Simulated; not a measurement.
# KTaH6: what a guessed cell relaxes into

The task: take a trial cell of KTaH6 to zero force and stress.

Program: an electronic-structure code. Level of theory: DFT PBE, scalar-relativistic, plane waves, PAW. These are calculated values, not measurements.

## Step 1: The structure to begin with

It takes space group P6/mmm (No. 191, hexagonal). Conventional cell: a = 3.983 Å, b = 3.983 Å, c = 5.383 Å, α = 90.00°, β = 90.00°, γ = 120.00°. Around K (site symmetry 6/mmm) lie 6 H at 1.12 Å. Around Ta (site symmetry 6/mmm) lie 2 K at 2.69 Å and 12 H at 2.91 Å. H (site symmetry mm2) has 2 H at 1.12 Å and 1 K at 1.12 Å as nearest neighbours.

As a file:

```xyz
8
Lattice="3.9831 0.0000 0.0000 -1.9916 3.4495 0.0000 0.0000 0.0000 5.3828" Properties=species:S:1:pos:R:3 pbc="T T T"
K     0.0000    0.0000    0.0000
Ta    0.0000    0.0000    2.6914
H     1.9916    2.3345    0.0000
H     0.9656    0.5575    0.0000
H     3.0175    0.5575    0.0000
H     0.0000    1.1150    0.0000
H     1.0259    2.8920    0.0000
H    -1.0259    2.8920    0.0000
```

A structure generator made this guess: random cell by space group and Wyckoff sites (P6/mmm, No. 191). The dimensions are guesses.

## Step 2: Probe: one point on a coarse mesh

File input.yaml:

```yaml
crystal:
  lattice:
    - [3.98312601, 0.0, 0.0]
    - [-1.99156301, 3.44948831, 0.0]
    - [0.0, 0.0, 5.38282553]
  atoms:
    - { symbol: K, position: [0.0, 0.0, 0.0] }
    - { symbol: Ta, position: [0.0, 0.0, 0.5] }
    - { symbol: H, position: [0.838379, 0.676758, 0.0] }
    - { symbol: H, position: [0.323242, 0.161621, 0.0] }
    - { symbol: H, position: [0.838379, 0.161621, 0.0] }
    - { symbol: H, position: [0.161621, 0.323242, 0.0] }
    - { symbol: H, position: [0.676758, 0.838379, 0.0] }
    - { symbol: H, position: [0.161621, 0.838379, 0.0] }
basis:
  ecutwfc: 420
kpoints:
  mp_grid: { grid: [6, 6, 4] }
hamiltonian:
  xc: pbe
scf:
  occupations: { method: gaussian, width: 0.1 }
  lower_state_search: "off"
output:
  forces: true
  stress: true
  eigenvalues: true
```

Run with:

```sh
$ dft run input.yaml --threads 1 --pin off --max-ram 2048MiB --backend cpu --events-out ev --progress --plain --runs-dir out
```

What it wrote, cut to the lines that bear on the results:

```text
Warning: RAYON_NUM_THREADS=1 ignored (pool sized by the plan → 1); use --threads N
[...]
Pseudopotentials: kind: paw
Pseudopotential: K, paw, valence charge 9, recommended cutoff 420 eV (normal), K.paw
Pseudopotential: Ta, paw, valence charge 13, recommended cutoff 420 eV (normal), Ta.paw
Pseudopotential: H, paw, valence charge 1, recommended cutoff 420 eV (normal), H.paw
Functional definition: PBE
[...]
Crystal: 8 atoms, lattice volume = 73.959 Å³
Basis set: ecut = 420 eV, 1445 PW (Γ), exchange–correlation on 54×54×72 points (8 copies of the dense FFT grid, shifted against one another)
Bands: 22, of which v1, the nominal top of the filled ones, is band 14 counted from 1 (13 counted from 0)
Symmetry: 24 space group operations
[...]
Fermi energy:    6.848766 eV
[...]
--- Forces (eV/Å), atoms counted from 1 ---
  atom   1  K      0.00000000    -0.00000000     0.00000000
  atom   2  Ta     0.00000000     0.00000000     0.00000000
  atom   3  H      0.00000001   -13.90327105     0.00000000
  atom   4  H     12.04058592     6.95163553     0.00000000
  atom   5  H    -12.04058593     6.95163552     0.00000000
  atom   6  H     -0.00000001    13.90327105     0.00000000
  atom   7  H    -12.04058592    -6.95163553     0.00000000
  atom   8  H     12.04058593    -6.95163552     0.00000000
[...]
--- Stress (GPa, compression-positive) ---
       85.885359      -0.000000       0.000000
       -0.000000      85.885359       0.000000
        0.000000       0.000000       6.011585
  P = ⅓ Tr σ = 59.2608 GPa (592.608 kbar)
--- Band table (eV; the first three rows and the last of 21) ---
[... band rows left out ...]
[...]
```

Run time: 2.4 s. Hardware: 1 thread of Arm Neoverse V2, shared host; peak memory 0.33 GiB.

Read-out: pressure 59.3 GPa, largest force 13.90 eV/Å, gap on this mesh none (metal). A cheap, loose relaxation comes first.

[end of part 1 of 3]
